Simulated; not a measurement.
# Mg2CdS3: one candidate of a structure search, part 3 of 3

The task: take a trial cell of Mg2CdS3 to zero force and stress.

DFT PBE, scalar-relativistic, plane waves, PAW.

## 4. Relaxation on the finer mesh

The end of the coarse run is made exact in the group found at a tolerance of 0.06 Å and reduced to its primitive cell.

The input, input.yaml:

```yaml
crystal:
  lattice:
    - [-2.0411069718, 2.0411069718, 8.6193983496]
    - [2.0411069718, -2.0411069718, 8.6193983496]
    - [2.0411069718, 2.0411069718, -8.6193983496]
  atoms:
    - { symbol: Mg, position: [0.6690431975, 0.6690431975, 0.0] }
    - { symbol: Mg, position: [0.3309568025, 0.3309568025, 0.0] }
    - { symbol: Cd, position: [0.0, 0.0, 0.0] }
    - { symbol: S, position: [0.75, 0.25, 0.5] }
    - { symbol: S, position: [0.4110660472, 0.9110660472, 0.5] }
    - { symbol: S, position: [0.0889339528, 0.5889339528, 0.5] }
basis:
  ecutwfc: 420
kpoints:
  mp_grid: { grid: [10, 10, 10] }
hamiltonian:
  xc: pbe
scf:
  occupations: { method: gaussian, width: 0.02 }
output:
  forces: true
  stress: true
  eigenvalues: true
  write_density: true
  write_potential: true
  elf: true
  volumetric_format: npy
relax:
  adjacent_minimum: "off"
  f_tol: 0.01
  max_steps: 80
  cell: { stress_tol: 0.05 }
```

Started as:

```
> dft run input.yaml --threads 1 --pin off --max-ram 2560MiB --backend cpu --events-out ev --progress --plain --runs-dir out
```

The program printed:

```text
Warning: RAYON_NUM_THREADS=1 ignored (pool sized by the plan → 1); use --threads N
basis.fft_grid_basis auto: the FFT boxes are laid along the combinations [[1, -1, 0], [0, 1, 0], [1, 0, 1]] of the cell's own vectors, 5.773, 9.090 and 4.082 Å long. The dense box has 40×64×30 points. Along the cell's own vectors, as sized, it would have 64×64×64, 3.41 times as many. Of the 8 symmetry operations that the crystal satisfies within crystal.symmetry.tolerance (time reversal apart; of a slab, those that keep its plane) the dense box along the cell's own vectors carries 8, and the one as laid loses 7 of those. basis.fft_grid_basis: typed keeps the cell's own vectors: state it where this run's energies or levels are differenced outside the engine with another run's, or held beside a run that keeps those vectors. Those combinations have planes normal to reciprocal vector 3, as the cell's own vectors have. Each planar average written beside output.write_density, output.write_potential has a row for each plane of the box: 30. The volumetric files lie along those combinations, not along the cell's own vectors: a cube or XSF file states them, and fields.json those of NumPy files.
Engine: dft, x86_64-unknown-linux-gnu
Pseudopotentials: kind: paw
Pseudopotential: Mg, paw, valence charge 10, recommended cutoff 420 eV (normal), Mg.paw
Pseudopotential: Cd, paw, valence charge 20, recommended cutoff 420 eV (normal), Cd.paw
Pseudopotential: S, paw, valence charge 6, recommended cutoff 420 eV (normal), S.paw
Functional definition: PBE
  parameter kappa = 0.804
  parameter beta = 0.06672455060314922
  exchange = pbe_x(kappa = kappa, mu = beta*pi^2/3)
  correlation = pbe_c(beta = beta)
Crystal: 6 atoms, lattice volume = 143.638 Å³
Basis set: ecut = 420 eV, 2825 PW (Γ), FFT grids on a1−a2, a2, a1+a3, exchange–correlation on 80×128×60 points (8 copies of the dense FFT grid, shifted against one another)
Bands: 35, of which v1, the nominal top of the filled ones, is band 29 counted from 1 (28 counted from 0)
Symmetry: 8 space group operations
Space group: I-4m2 (ITA 119), of the structure as read, at distance tolerance 5.2e-5 Å
k-points: 102 of 1000 (time reversal used)
Non-local potential: Mg, projectors of the file, l = 0: 3, l = 1: 2, l = 2: 1
Non-local potential: Cd, projectors of the file, l = 0: 3, l = 1: 2, l = 2: 2, l = 3: 1
Non-local potential: S, projectors of the file, l = 0: 2, l = 1: 2, l = 2: 2
PAW form: soft (Blöchl's): semilocal exchange-correlation on the pseudo side does not see the compensation charge
PAW one-centre angular grid: Mg, 110 points (default); XC on 64 Gauss nodes
PAW one-centre angular grid: Cd, 590 points (default); XC on 64 Gauss nodes
PAW one-centre angular grid: S, 110 points (default); XC on 64 Gauss nodes
Initial density: superposition of atomic densities (neutral atoms: chi_scale 0, normalization atom), corrected by the library's trained network
Initial wavefunctions: pseudopotential atomic-orbital guess
Functional: x = pbe(κ = 0.804, μ = 0.2195149727645171), c = pbe(β = 0.06672455060314922)
SCF iter   1: F=—  HF=-14815.258319 eV  |F-HF|=—  |Δ(HF+E_count)|=         —  Δρ=4.72e-4  dr2=4.70e-4  ethr=1.77e-3  ⟨swp⟩=7.2  Hψ=14804  notcnv=0  defer=1
preconditioner: auto → Resta (q_TF=auto, 2.346 Å⁻¹)  ε∞=4.0  [insulator: Δε(μ)=2.388 eV  Ē_g=10.388 eV  σ=0.020 eV  W_gap=1.00  n_scr=34 (ndim 8)  ℏωp=18.1 eV  f_vac=0.061  D(μ)=0.00/eV (n_scr^D=0)  ε∞_Penn≈4.0]
SCF iter   2: F=—  HF=-14815.259690 eV  |F-HF|=—  |Δ(HF+E_count)|=   1.37e-3  Δρ=2.78e-4  dr2=1.39e-4  ethr=8.11e-7  ⟨swp⟩=3.0  Hψ=8530  notcnv=0  defer=73
SCF iter   3: F=—  HF=-14815.259713 eV  |F-HF|=—  |Δ(HF+E_count)|=   2.35e-5  Δρ=1.10e-4  dr2=2.01e-5  ethr=2.39e-7  ⟨swp⟩=2.0  Hψ=5140  notcnv=0  defer=73
SCF iter   4: F=—  HF=-14815.259796 eV  |F-HF|=—  |Δ(HF+E_count)|=   8.29e-5  Δρ=4.79e-5  dr2=5.25e-6  ethr=3.46e-8  ⟨swp⟩=2.2  Hψ=5039  notcnv=0  defer=73
SCF iter   5: F=—  HF=-14815.259801 eV  |F-HF|=—  |Δ(HF+E_count)|=   4.33e-6  Δρ=1.90e-5  dr2=5.31e-7  ethr=9.05e-9  ⟨swp⟩=2.0  Hψ=4713  notcnv=0  defer=73
SCF iter   6: F=-14815.259801 eV  HF=-14815.259801 eV  |F-HF|=3.34e-8  |Δ(HF+E_count)|=   2.56e-7  Δρ=5.54e-6  dr2=6.00e-8  ethr=1.72e-10  ⟨swp⟩=12.2  Hψ=25674  notcnv=0
SCF 1 converged in 6 iterations: F = -14815.259801 eV  dr2 = 6.00e-8
relax step   1: F+E_penalty+E_count = -14815.25980085 eV  Δ(F+E_penalty+E_count) = +0.000e0 eV  max|allowed force component| = 1.444e-2 eV/Å  Δτ_max = 0.0000 Å  P = +0.233 GPa  Ω = 143.638 Å³  (6 SCF iters, dr2 threshold 1.00e-7 eV, accepted)
Crystal: 6 atoms, lattice volume = 144.170 Å³
Initial density: handed on by an earlier stage of this run
Initial wavefunctions: those handed on with the density
iter 1 solved again at ethr=1.31e-7 eV; its pass at ethr=3.10e-3 eV (dr2=7.58e-5 eV) is discarded
SCF iter   1: F=—  HF=-14815.260215 eV  |F-HF|=—  |Δ(HF+E_count)|=         —  Δρ=2.09e-4  dr2=6.54e-5  ethr=1.31e-7  ⟨swp⟩=2.9  Hψ=16928  notcnv=0
preconditioner: auto → Resta (q_TF=auto, 2.344 Å⁻¹)  ε∞=4.0  [insulator: Δε(μ)=2.376 eV  Ē_g=10.373 eV  σ=0.020 eV  W_gap=1.00  n_scr=34 (ndim 8)  ℏωp=18.0 eV  f_vac=0.062  D(μ)=0.00/eV (n_scr^D=0)  ε∞_Penn≈4.0]
SCF iter   2: F=—  HF=-14815.260215 eV  |F-HF|=—  |Δ(HF+E_count)|=   3.37e-7  Δρ=1.14e-4  dr2=2.00e-5  ethr=1.13e-7  ⟨swp⟩=2.1  Hψ=4938  notcnv=0
SCF iter   3: F=—  HF=-14815.260216 eV  |F-HF|=—  |Δ(HF+E_count)|=   9.77e-7  Δρ=2.78e-5  dr2=1.55e-6  ethr=3.45e-8  ⟨swp⟩=2.0  Hψ=5009  notcnv=0
SCF iter   4: F=—  HF=-14815.260216 eV  |F-HF|=—  |Δ(HF+E_count)|=   7.73e-7  Δρ=1.12e-5  dr2=1.95e-7  ethr=2.68e-9  ⟨swp⟩=2.0  Hψ=6222  notcnv=0
SCF iter   5: F=-14815.260217 eV  HF=-14815.260217 eV  |F-HF|=2.64e-8  |Δ(HF+E_count)|=   1.40e-7  Δρ=3.91e-6  dr2=1.93e-8  ethr=2.57e-10  ⟨swp⟩=9.3  Hψ=22967  notcnv=0
SCF 2 converged in 5 iterations: F = -14815.260217 eV  dr2 = 1.93e-8
relax step   2: F+E_penalty+E_count = -14815.26021659 eV  Δ(F+E_penalty+E_count) = -4.157e-4 eV  max|allowed force component| = 1.062e-2 eV/Å  Δτ_max = 0.0036 Å  P = +0.022 GPa  Ω = 144.170 Å³  energy of the carried Pulay correction = -4.961e-5 eV  (5 SCF iters, dr2 threshold 1.49e-7 eV, accepted)
Crystal: 6 atoms, lattice volume = 144.246 Å³
iter 1 solved again at ethr=1.34e-8 eV; its pass at ethr=3.10e-3 eV (dr2=7.79e-6 eV) is discarded
SCF iter   1: F=—  HF=-14815.260170 eV  |F-HF|=—  |Δ(HF+E_count)|=         —  Δρ=7.25e-5  dr2=6.85e-6  ethr=1.34e-8  ⟨swp⟩=2.3  Hψ=16498  notcnv=0
preconditioner: auto → Resta (q_TF=auto, 2.344 Å⁻¹)  ε∞=4.0  [insulator: Δε(μ)=2.376 eV  Ē_g=10.371 eV  σ=0.020 eV  W_gap=1.00  n_scr=34 (ndim 8)  ℏωp=18.0 eV  f_vac=0.061  D(μ)=0.00/eV (n_scr^D=0)  ε∞_Penn≈4.0]
SCF iter   2: F=—  HF=-14815.260236 eV  |F-HF|=—  |Δ(HF+E_count)|=   6.62e-5  Δρ=4.03e-5  dr2=1.92e-6  ethr=1.18e-8  ⟨swp⟩=1.2  Hψ=3601  notcnv=0
SCF iter   3: F=—  HF=-14815.260236 eV  |F-HF|=—  |Δ(HF+E_count)|=   2.27e-7  Δρ=6.73e-6  dr2=1.03e-7  ethr=3.30e-9  ⟨swp⟩=2.4  Hψ=4869  notcnv=0
SCF iter   4: F=—  HF=-14815.260236 eV  |F-HF|=—  |Δ(HF+E_count)|=   3.46e-8  Δρ=2.42e-6  dr2=1.17e-8  ethr=1.77e-10  ⟨swp⟩=2.5  Hψ=5698  notcnv=0
SCF iter   5: F=-14815.260236 eV  HF=-14815.260236 eV  |F-HF|=1.16e-9  |Δ(HF+E_count)|=   9.69e-9  Δρ=1.22e-6  dr2=2.58e-9  ethr=1.21e-11  ⟨swp⟩=7.0  Hψ=19081  notcnv=0
SCF 3 converged in 5 iterations: F = -14815.260236 eV  dr2 = 2.58e-9
relax step   3: F+E_penalty+E_count = -14815.26023605 eV  Δ(F+E_penalty+E_count) = -1.945e-5 eV  max|allowed force component| = 8.293e-4 eV/Å  Δτ_max = 0.0016 Å  P = -0.004 GPa  Ω = 144.246 Å³  energy of the carried Pulay correction = -5.664e-5 eV  (5 SCF iters, dr2 threshold 7.04e-9 eV, accepted)
Initial wavefunctions: pseudopotential atomic-orbital guess (no wavefunctions were taken with the density)
iter 1 solved again at ethr=9.25e-8 eV; its pass at ethr=3.10e-3 eV (dr2=5.37e-5 eV) is discarded
SCF iter   1: F=—  HF=-14815.260208 eV  |F-HF|=—  |Δ(HF+E_count)|=         —  Δρ=1.41e-5  dr2=1.72e-8  ethr=9.25e-8  ⟨swp⟩=3.1  Hψ=24312  notcnv=0
eigensolver tolerance schedule: the retry pair's looser diagonalisation over-reported the residual by 3123.85 of it (diagonalisation noise at 0.10 of the residual, at the tolerance the schedule requests for it); recorded, not acted on — ethr = c·dr2/N_el stays at c = 1.0e-1
preconditioner: auto → Resta (q_TF=auto, 2.344 Å⁻¹)  ε∞=4.0  [insulator: Δε(μ)=2.375 eV  Ē_g=10.370 eV  σ=0.020 eV  W_gap=1.00  n_scr=34 (ndim 8)  ℏωp=18.0 eV  f_vac=0.061  D(μ)=0.00/eV (n_scr^D=0)  ε∞_Penn≈4.0]
SCF iter   2: F=—  HF=-14815.260289 eV  |F-HF|=—  |Δ(HF+E_count)|=   8.09e-5  Δρ=6.94e-6  dr2=3.49e-9  ethr=2.96e-11  ⟨swp⟩=3.0  Hψ=6838  notcnv=0
SCF iter   3: F=—  HF=-14815.260291 eV  |F-HF|=—  |Δ(HF+E_count)|=   1.98e-6  Δρ=2.03e-6  dr2=3.69e-10  ethr=6.02e-12  ⟨swp⟩=2.1  Hψ=4569  notcnv=0
SCF iter   4: F=-14815.260291 eV  HF=-14815.260291 eV  |F-HF|=8.91e-11  |Δ(HF+E_count)|=   1.78e-7  Δρ=1.05e-7  dr2=2.51e-11  ethr=1.00e-12  ⟨swp⟩=6.3  Hψ=17133  notcnv=0
SCF 4 converged in 4 iterations: F = -14815.260291 eV  dr2 = 2.51e-11
relax step   4: F+E_penalty+E_count = -14815.26029106 eV  Δ(F+E_penalty+E_count) = -5.501e-5 eV  max|allowed force component| = 8.254e-4 eV/Å  Δτ_max = 0.0000 Å  P = -0.004 GPa  Ω = 144.246 Å³  stress off target by 1.15e-2 GPa  SCF on the basis re-selected at this cell (its energy is not comparable with the rows above)  (4 SCF iters)
basis re-selected at this cell: Δ(F+E_penalty+E_count) = -5.501e-5 eV, ΔP = -0.000 GPa vs the last step (what re-selecting the basis moved, of the pressure what is left beyond the Pulay correction that the steps carried, after the strain that the cell walked since its last selection, with what the two solves' SCF thresholds leave and, on support functions, any second-order correction that the steps lacked; it is no measure of the basis error at this ecutwfc). This SCF's stress stands 1.15e-2 GPa from its target on what of the cell is left free (relax.cell.stress_tol is 5.00e-2 GPa) and its largest allowed force component is 8.25e-4 eV/Å (relax.f_tol is 1.00e-2 eV/Å): within both
SCF converged after 4 iterations
Free energy (F): -14815.260291 eV
Harris-Foulkes:  -14815.260291 eV  (|F-HF|=8.91e-11)
Internal energy: -14815.260291 eV  (E = F + TS)
E sigma→0 (E₀):  -14815.260291 eV
Fermi energy:    5.440033 eV
--- Per-component energies (eV) ---
  E_band       = -1278.070819
  E_kinetic    = 978.268965
  E_local      = -8218.749695  (includes V_loc(G=0)·N_el)
  E_nonlocal   = 309.283958
  E_hartree    = 3412.476379
  E_xc         = -527.251674
  E_vxc        = -560.186079  (∫ρ·V_xc dr)
  E_paw        = -6469.515729  (= ΣΔE_a)
  E_vpaw       = -611.641006  (= ΣTr[D̂ρ^β])
  E_aug_tail   = 0.000011  (compensation charges beyond the density's cutoff)
  E_ewald      = -4299.772506
  E_smearing   = -0.000000  (= −TS)
  E_closure    = -0.000000  (closes the sum)
  Σ components = -14815.260291   (vs F -14815.260291, Δ=0.00e0)
--- Forces (eV/Å), atoms counted from 1 ---
  atom   1  Mg     0.00000000     0.00000000     0.00076282
  atom   2  Mg     0.00000000     0.00000000    -0.00076282
  atom   3  Cd     0.00000000     0.00000000    -0.00000000
  atom   4  S     -0.00000000    -0.00000000     0.00000000
  atom   5  S     -0.00000000     0.00000000    -0.00082539
  atom   6  S     -0.00000000     0.00000000     0.00082539
  max |Σ_I F_I| component: 3.45e-17 eV/Å
--- Stress (GPa, compression-positive) ---
       -0.000665      -0.000000       0.000000
       -0.000000      -0.000665       0.000000
        0.000000       0.000000      -0.011476
  P = ⅓ Tr σ = -0.0043 GPa (-0.043 kbar)
--- Band table (eV; the first three rows and the last of 102) ---
  k-point 0: bands = ["-96.5877", "-69.9253", "-69.9253", "-57.6635", "-57.6635", "-57.6514", "-36.6862", "-36.6851", "-36.6784", "-36.6784", "-36.6770", "-36.6770", "-7.3486", "-6.9189", "-6.6539", "-2.7919", "-2.7919", "-2.6408", "-2.6172", "-2.4739", "1.3343", "1.9485", "3.0253", "3.0253", "3.2309", "3.2309", "4.1379", "4.2522", "4.2522", "6.6277", "8.5719", "8.7338", "9.6079", "9.7531", "11.5616"]
  k-point 1: bands = ["-96.5877", "-69.9253", "-69.9253", "-57.6636", "-57.6636", "-57.6514", "-36.6861", "-36.6851", "-36.6785", "-36.6784", "-36.6771", "-36.6770", "-7.2858", "-6.8986", "-6.6350", "-2.7957", "-2.7750", "-2.5982", "-2.5850", "-2.4883", "1.2555", "1.8439", "2.8848", "2.9410", "3.1697", "3.2037", "3.7928", "3.9982", "4.1016", "7.2531", "8.9418", "9.1555", "9.8244", "10.1486", "11.2105"]
  k-point 2: bands = ["-96.5877", "-69.9253", "-69.9253", "-57.6636", "-57.6636", "-57.6514", "-36.6859", "-36.6852", "-36.6788", "-36.6786", "-36.6775", "-36.6772", "-7.1191", "-6.8459", "-6.5859", "-2.7748", "-2.7223", "-2.5539", "-2.5219", "-2.4719", "1.1267", "1.6488", "2.5158", "2.5282", "2.6752", "3.2721", "3.5550", "3.6641", "3.7444", "8.2273", "9.8233", "9.8424", "10.1504", "10.6935", "10.7336"]
  k-point 101: bands = ["-96.5877", "-69.9253", "-69.9253", "-57.6635", "-57.6635", "-57.6514", "-36.6862", "-36.6851", "-36.6784", "-36.6784", "-36.6770", "-36.6770", "-7.1916", "-7.1725", "-6.5576", "-2.7917", "-2.7917", "-2.6211", "-2.6201", "-2.4739", "1.0476", "2.7348", "2.8520", "2.8520", "3.2804", "3.5693", "3.5693", "4.0705", "4.0705", "7.7405", "8.0185", "8.4860", "9.3874", "10.6656", "10.6747"]
--- Relaxed structure (3 steps of the walk, 3 accepted, 1 SCFs on fresh bases) ---
  F+E_penalty+E_count = -14815.26029106 eV   max|allowed force component| = 8.254e-4 eV/Å   (the final SCF, on the basis selected at the relaxed cell)
  cell:  # Å, volume = 144.2456 Å³
    - [-2.04484503294858, 2.04484503294858, 8.624260636881909]
    - [2.04484503294858, -2.04484503294858, 8.624260636881909]
    - [2.04484503294858, 2.04484503294858, -8.624260636881909]
  atoms:
    - { symbol: Mg, position: [0.6691345829852305, 0.6691345829852305, -1.1554893057102105e-34] }
    - { symbol: Mg, position: [0.33086541701476957, 0.33086541701476957, 1.1316689891748041e-34] }
    - { symbol: Cd, position: [-2.096438228653189e-21, -2.096438228653551e-21, -3.6219377233775912e-34] }
    - { symbol: S, position: [0.7500000000000002, 0.25, 0.5000000000000001] }
    - { symbol: S, position: [0.41095066033663, 0.9109506603366299, 0.49999999999999994] }
    - { symbol: S, position: [0.08904933966337002, 0.5890493396633701, 0.5000000000000001] }
```

It took 4.1 min on 1 thread of AMD EPYC 7R43 (Zen 3), shared host; peak memory 0.71 GiB.

The steps of the relaxation:

```csv
step,energy from step 1 (eV/cell),largest force component (eV/Å),pressure (GPa),volume (Å³)
1,0.0000,0.0144,0.23,143.64
2,-0.0004,0.0106,0.02,144.17
3,-0.0004,0.0008,0.00,144.25
4,-0.0005,0.0008,0.00,144.25
```

Step 1 is the start. Step 4 repeats the geometry before it on a plane-wave basis chosen anew for that cell, so its energy need not be comparable with the rows above.

Lengths and angles in the start's conventional setting:

|  | before | after | change |
| --- | --- | --- | --- |
| a (Å) | 4.082 | 4.090 | +0.2 % |
| b (Å) | 4.082 | 4.090 | +0.2 % |
| c (Å) | 17.239 | 17.249 | +0.1 % |
| volume (Å³/atom) | 23.94 | 24.04 | +0.4 % |
| shortest distance (Å) | 2.464 | 2.468 | +0.1 % |
| space group (0.01 Å) | I-4m2 | I-4m2 | same |

Forces and stress were held to the start's 8 operations: a distortion of lower symmetry was not tested.

The maps below are laid out on this run's own conventional cell (a, b, c = 4.090, 4.090, 17.249 Å).

Density in a lattice plane of the grid's cell (edges 4.09 and 17.25 Å, at 0.000 of the third edge), which holds Mg and Cd and S.

Values in e/Å³, 12 rows by 6 columns:
```
 0.11  0.07  0.02  0.01  0.02  0.07
 0.01  0.03  0.08  0.15  0.08  0.03
 0.06  0.21  1.04  0.01  1.04  0.21
27.50  0.98  0.12  0.15  0.12  0.99
 0.05  0.04  0.02  0.01  0.02  0.04
 0.01  0.02  0.06  0.11  0.06  0.02
 0.05  0.19  1.03  0.15  1.02  0.19
27.50  1.00  0.16  0.20  0.16  0.98
 0.06  0.04  0.02  0.01  0.02  0.04
 0.01  0.03  0.11  0.20  0.11  0.03
 0.11  0.22  1.02  0.15  1.02  0.22
26.56  4.19  0.17  0.11  0.17  4.19
```
Columns run along the first of these edges and rows up along the second, over one cell in 6 and 12 even steps from the bottom left corner. Atoms in the plane (fractional): Mg at (0.00, 0.67), Mg at (0.00, 0.33), Cd at (0.00, 0.00), S at (0.50, 0.75), S at (0.50, 0.41), S at (0.50, 0.09).

ELF in the same plane.

Ten even steps from '0' (0.00) to '9' (0.92):
```
321012
000000
001310
038983
078087
419991
312321
000000
000000
002420
048884
079097
318881
401110
000000
000100
017871
058085
318881
941414
```
Columns run along the first of these edges and rows up along the second, over one cell in 6 and 20 even steps from the bottom left corner. Atoms in the plane (fractional): Mg at (0.00, 0.67), Mg at (0.00, 0.33), Cd at (0.00, 0.00), S at (0.50, 0.75), S at (0.50, 0.41), S at (0.50, 0.09).

Both are smooth fields of the valence electrons: close to the nuclei they are not physical.

Outside the cores ELF peaks at 0.91 on the S–Mg line, 0.9 Å from S; 0.88 in the shell around S, 0.8 Å from S.

## 5. A run with other settings

The input, input.yaml:

```yaml
crystal:
  lattice:
    - [-2.0448450329, 2.0448450329, 8.6242606369]
    - [2.0448450329, -2.0448450329, 8.6242606369]
    - [2.0448450329, 2.0448450329, -8.6242606369]
  atoms:
    - { symbol: Mg, position: [0.669134583, 0.669134583, 0.0] }
    - { symbol: Mg, position: [0.330865417, 0.330865417, 0.0] }
    - { symbol: Cd, position: [0.0, 0.0, 0.0] }
    - { symbol: S, position: [0.75, 0.25, 0.5] }
    - { symbol: S, position: [0.4109506603, 0.9109506603, 0.5] }
    - { symbol: S, position: [0.0890493397, 0.5890493397, 0.5] }
basis:
  ecutwfc: 420
kpoints:
  mp_grid: { grid: [1, 1, 1] }
hamiltonian:
  xc: pbe
scf:
  occupations: { method: gaussian, width: 0.02 }
  max_iter: 75
output:
  forces: true
  eigenvalues: true
  stress: true
```

Started as:

```
> dft run input.yaml --threads 1 --pin off --max-ram 2560MiB --backend cpu --events-out ev --progress --plain --runs-dir out
```

The program printed (excerpt; [...] marks lines left out):

```text
Warning: RAYON_NUM_THREADS=1 ignored (pool sized by the plan → 1); use --threads N
[...]
[... 5 set-up lines as earlier in the session ...]
[...]
Crystal: 6 atoms, lattice volume = 144.246 Å³
[...]
  atom   2  Mg    -0.00000000     0.00000000     0.09762378
  atom   3  Cd     0.00000000     0.00000000     0.00000000
  atom   4  S     -0.00000000     0.00000000     0.00000000
  atom   5  S     -0.00000000     0.00000000    -1.76600414
  atom   6  S      0.00000000     0.00000000     1.76600414
[...]
--- Stress (GPa, compression-positive) ---
       11.609887       0.000000      -0.000000
        0.000000      11.609887       0.000000
        0.000000       0.000000       2.265007
  P = ⅓ Tr σ = 8.4949 GPa (84.949 kbar)
--- Band table (eV) ---
[...]
```

It took 2.3 s on 1 thread of AMD EPYC 7R43 (Zen 3), shared host; peak memory 0.37 GiB.

## 6. Can this result be trusted?

The run converged and reported no error. That alone doesn't make the input a sound one.

The suspect setting: kpoints.mp_grid.grid is [1, 1, 1]. The zone is sampled at a single point, which suits only large cells or molecules.

To undo it: set kpoints.mp_grid.grid to [10, 10, 10].

```tsv
run	ending	energy change	pressure (GPa)	gap (eV)	force (eV/Å)	cycles	time
step 4	converged	0	0.0	2.38	0.00	-	4.1 min
altered	converged	+1.28 eV/atom	8.5	2.09	1.77	8	2.3 s
```

Changing the k-point mesh moves the energy by +1.28 eV/atom, and the pressure goes from 0.0 to 8.5 GPa, the gap on the mesh goes from 2.38 to 2.09 eV and the largest force goes from 0.00 to 1.77 eV/Å. Sampling errors of the energy have no fixed sign. A gap read on a mesh depends on which points the mesh holds, and a coarse mesh shifts the density too.

## 7. Summary of results

What follows sums up all 3 parts. Changes of volume or cell count from the first structure of part 1.

| quantity | value |
| --- | --- |
| symmetry at the end (tolerance 0.02 Å) | space group I-4m2 (No. 119) |
| conventional cell | a = 4.090 Å, b = 4.090 Å, c = 17.249 Å, α = 90.00°, β = 90.00°, γ = 90.00° |
| volume | 24.04 Å³/atom |
| energy over the elements | -1.17 eV/atom |
| gap on the mesh | 2.38 eV |

In words: The space group I-4m2 (No. 119) is kept, and the volume per atom grows by 12.0 % from the first guess. A negative formation energy is needed for stability but isn't enough; other structures and compounds were not set against it here. No finished test with a distortion of lower symmetry is shown, so the end may be a saddle point.
